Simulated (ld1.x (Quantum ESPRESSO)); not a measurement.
**Pseudopotential generation for radium: TM, PBE**

Task: generate the file, and judge it by its errors in other configurations, its logarithmic derivatives, its ghosts and its cutoff.

Method: ld1.x (Quantum ESPRESSO) 7.5, PBE, scalar-relativistic.

**1. The atom and the settings**

Typed settings, in words:

* element: radium (Ra, Z = 88)
* type: norm-conserving Troullier–Martins (Kleinman–Bylander form)
* frozen core: [Rn]
* valence charge: 2
* reference configuration: 6d0 7s2 7p0
* partial waves: 7s (bound): rc 3.50 bohr; 7p (bound, empty): rc 3.40 bohr; 6d (bound, empty): rc 4.20 bohr; 5f channel at -0.1 Ry: rc 3.20 bohr
* local potential: all-electron potential smoothed inside 2.45 bohr (lloc = -2)
* core correction: a·sin(br)/r model core, default radius (core density twice the valence density)

The outer shells as boxes (Hund's rule for the drawing; the calculation is spin-unpolarised):

```
[Rn] core
6d [  ][  ][  ][  ][  ]
7s [↑↓]
7p [  ][  ][  ]
```

An earlier all-electron run gives the scale for the radii.

All-electron outer shells of the reference configuration (PBE, scalar-relativistic, ld1.x):

```
shell  level (eV)  outermost node (bohr)  outermost maximum (bohr)
   6s      -34.97                   0.86                      1.53
   6p      -16.58                   0.98                      1.84
   7s       -3.28                   2.00                      4.10
   6d       -1.31                   1.22                      3.03
   7p       -1.01                   2.56                      5.74
```

**2. Generation**

The input, Ra.in:

```
 &input
   title='Ra', zed=88., rel=1, dft='PBE', iswitch=3,
   config='[Rn] 5f-2 6d0 7s2 7p0',
   nld=4, rlderiv=4.55, eminld=-2.0, emaxld=5.0, deld=0.02
 /
 &inputp
   pseudotype=2, tm=.true., lloc=-2, rcloc=2.45,
   nlcc=.true.,
   file_pseudopw='Ra.UPF', file_wfcaegen='ae.wfc', file_wfcncgen='nc.wfc', file_beta='beta', file_chi='chi'
 /
4
7S  1  0   2.00   0.00  3.50  3.50  0.0
7P  2  1   0.00   0.00  3.40  3.40  0.0
6D  3  2   0.00   0.00  4.20  4.20  0.0
5F  4  3  -2.00  -0.10  3.20  3.20  0.0
 &test
   configts(1)='6d0 7s2 7p0'
 /
```

The run is started by

```console
$ ld1.x < Ra.in > Ra.out
```

What the program wrote to Ra.out (without the banner and most projector matrices):

```text
     Program LD1 v.7.5
     --------------------------- All-electron run ----------------------------

     Ra
     scalar relativistic calculation

     atomic number is 88.00
     dft =PBE   lsd =0 sic =0 latt =0  beta=0.20 tr2=1.0E-14
     Exchange-correlation= PBE
                           (   1   4   3   4   0   0   0)
     mesh =1287 r(mesh) =  99.25211 a.u. xmin = -7.00 dx = 0.01250
     1 Ry =  13.60569312 eV, c = 137.03599908

     n l     nl                  e(Ry)          e(Ha)          e(eV)
     1 0     1S 1( 2.00)     -7661.8001     -3830.9000   -104244.1007
     2 0     2S 1( 2.00)     -1408.0449      -704.0224    -19157.4268
     2 1     2P 1( 6.00)     -1185.7713      -592.8857    -16133.2409
     3 0     3S 1( 2.00)      -349.2708      -174.6354     -4752.0714
     3 1     3P 1( 6.00)      -286.8596      -143.4298     -3902.9231
     4 0     4S 1( 2.00)       -85.6922       -42.8461     -1165.9011
     4 1     4P 1( 6.00)       -65.2820       -32.6410      -888.2063
     3 2     3D 1(10.00)      -229.1484      -114.5742     -3117.7227
     5 0     5S 1( 2.00)       -17.8199        -8.9100      -242.4524
     5 1     5P 1( 6.00)       -11.7318        -5.8659      -159.6188
     4 2     4D 1(10.00)       -43.5338       -21.7669      -592.3069
     6 0     6S 1( 2.00)        -2.5699        -1.2850       -34.9655
     5 2     5D 1(10.00)        -5.0862        -2.5431       -69.2018
     4 3     4F 1(14.00)       -20.0286       -10.0143      -272.5029
     6 1     6P 1( 6.00)        -1.2185        -0.6093       -16.5790
     6 2     6D 1( 0.00)        -0.0964        -0.0482        -1.3116
     7 0     7S 1( 2.00)        -0.2412        -0.1206        -3.2814
     7 1     7P 1( 0.00)        -0.0741        -0.0371        -1.0087

     final scf error:  9.0E-16 reached in  35 iterations

     Etot =  -49948.629694 Ry,  -24974.314847 Ha, -679585.727526 eV

     Ekin =   57794.692121 Ry,   28897.346060 Ha,  786336.845134 eV
     Encl = -125675.026770 Ry,  -62837.513385 Ha,-1709895.847462 eV
     Eh   =   18804.243937 Ry,    9402.121968 Ha,  255844.772416 eV
     Exc  =    -872.538981 Ry,    -436.269491 Ha,  -11871.497613 eV

     normalization and overlap integrals

     s(1S/1S) =  1.000000  <r> =   0.0145  <r2> =    0.0003  r(max) =   0.0087
     s(2S/2S) =  1.000000  <r> =   0.0612  <r2> =    0.0044  r(max) =   0.0516
     s(2P/2P) =  1.000000  <r> =   0.0564  <r2> =    0.0039  r(max) =   0.0438
     s(3S/3S) =  1.000000  <r> =   0.1578  <r2> =    0.0285  r(max) =   0.1455
     s(3P/3P) =  1.000000  <r> =   0.1611  <r2> =    0.0301  r(max) =   0.1474
     s(4S/4S) =  1.000000  <r> =   0.3438  <r2> =    0.1333  r(max) =   0.3239
     s(4P/4P) =  1.000000  <r> =   0.3687  <r2> =    0.1543  r(max) =   0.3448
     s(3D/3D) =  1.000000  <r> =   0.1463  <r2> =    0.0250  r(max) =   0.1207
     s(5S/5S) =  1.000000  <r> =   0.7314  <r2> =    0.5980  r(max) =   0.6857
     s(5P/5P) =  1.000000  <r> =   0.8256  <r2> =    0.7653  r(max) =   0.7673
     s(4D/4D) =  1.000000  <r> =   0.3842  <r2> =    0.1700  r(max) =   0.3491
     s(6S/6S) =  1.000000  <r> =   1.6739  <r2> =    3.1346  r(max) =   1.5260
     s(5D/5D) =  1.000000  <r> =   0.9957  <r2> =    1.1296  r(max) =   0.8804
     s(4F/4F) =  1.000000  <r> =   0.3877  <r2> =    0.1772  r(max) =   0.3081
     s(6P/6P) =  1.000000  <r> =   2.0958  <r2> =    4.9617  r(max) =   1.8407
     s(6D/6D) =  1.000000  <r> =   4.3018  <r2> =   22.5470  r(max) =   3.0349
     s(7S/7S) =  1.000000  <r> =   4.7377  <r2> =   25.3693  r(max) =   4.0966
     s(7P/7P) =  1.000000  <r> =   6.9204  <r2> =   54.6808  r(max) =   5.7412

     ------------------------ End of All-electron run ------------------------

     --------------------- Generating NC pseudopotential ---------------------

      Generating local potential from pseudized AE potential:
      Matching radius rcloc =   2.4500
      Enforcing V''(0)=0 (lloc=-2)

      Local pseudo, rcloc= 2.454 Estimated cut-off energy=     5.29 Ry

      Computing core charge for nlcc:

       r > 3.23 : true rho core
       r < 3.23 : rho core = a sin(br)/r    a=   0.67  b=   0.85

      Integrated core pseudo-charge :   3.16

      Wfc   7S  rcut= 3.482  Using Troullier-Martins method

      Wfc   7P  rcut= 3.396  Using Troullier-Martins method

      Wfc   6D  rcut= 4.148  Using Troullier-Martins method

      Wfc   5F  rcut= 3.231  Using Troullier-Martins method

     ------------------- End of pseudopotential generation -------------------

     [... the all-electron block is printed once more ...]


     Computing logarithmic derivative in   4.55594
     Computing logarithmic derivative in   4.55594
     Computing the partial wave expansion
     R is outside the sphere for l=    0 j= 0.00
     R is outside the sphere for l=    1 j= 0.00
     R is outside the sphere for l=    2 j= 0.00
     R is outside the sphere for l=    3 j= 0.00

     ---------------------- Testing the pseudopotential ----------------------

     Ra
     scalar relativistic calculation

     atomic number is 88.00   valence charge is  2.00
     dft =PBE   lsd =0 sic =0 latt =0  beta=0.20 tr2=1.0E-14
     mesh =1287 r(mesh) =  99.25211 xmin = -7.00 dx = 0.01250

     n l     nl             e AE (Ry)        e PS (Ry)    De AE-PS (Ry)
     3 2     6D   1( 0.00)       -0.09640       -0.09640        0.00000
     1 0     7S   1( 2.00)       -0.24118       -0.24118        0.00000
     2 1     7P   1( 0.00)       -0.07414       -0.07414       -0.00000

     eps = 3.0E-15  iter =  3

     Etot =  -49948.629694 Ry,  -24974.314847 Ha, -679585.727526 eV
     Etotps =    -2.666974 Ry,      -1.333487 Ha,     -36.286032 eV

     Ekin =       0.251277 Ry,       0.125638 Ha,       3.418792 eV
     Encl =      -1.993491 Ry,      -0.996745 Ha,     -27.122826 eV
     Ehrt =       0.759497 Ry,       0.379749 Ha,      10.333489 eV
     Ecxc =      -2.112176 Ry,      -1.056088 Ha,     -28.737625 eV
     (Ecc =      -1.513656 Ry,      -0.756828 Ha,     -20.594338 eV)
     Epseu=       0.427919 Ry,       0.213960 Ha,       5.822139 eV

     ---------------------- End of pseudopotential test ----------------------
```

Wall time 2.3 s (1 thread of Neoverse-V1, shared host). (Generation and the later configuration tests together.)

Partial waves on a coarse radial grid (AE all-electron, PS pseudo):

```csv
r (bohr),7s AE,7s PS,7p AE,7p PS
0.210,-0.0642,0.0145,-0.0327,0.0273
0.420,0.0475,0.0293,0.0018,0.0929
0.630,0.1494,0.0446,0.1053,0.1583
0.840,-0.0042,0.0608,0.0579,0.1881
1.050,-0.1706,0.0784,-0.0445,0.1740
1.260,-0.2463,0.0977,-0.1289,0.1346
1.470,-0.2327,0.1195,-0.1735,0.0938
1.680,-0.1598,0.1448,-0.1805,0.0641
1.890,-0.0572,0.1745,-0.1590,0.0469
2.100,0.0538,0.2099,-0.1188,0.0397
2.310,0.1598,0.2514,-0.0679,0.0407
2.520,0.2537,0.2987,-0.0121,0.0504
2.730,0.3326,0.3497,0.0444,0.0714
2.940,0.3960,0.4003,0.0991,0.1059
3.150,0.4448,0.4453,0.1505,0.1510
3.360,0.4805,0.4805,0.1977,0.1977
3.570,0.5049,0.5049,0.2404,0.2404
3.780,0.5195,0.5195,0.2784,0.2784
3.990,0.5261,0.5261,0.3117,0.3117
4.200,0.5259,0.5259,0.3404,0.3404
4.410,0.5199,0.5199,0.3646,0.3646
4.620,0.5091,0.5091,0.3844,0.3844
4.830,0.4946,0.4946,0.4002,0.4002
5.040,0.4770,0.4770,0.4120,0.4120
5.250,0.4572,0.4572,0.4204,0.4204
5.460,0.4357,0.4357,0.4254,0.4254
```

(Continued in part 2 of 2.)
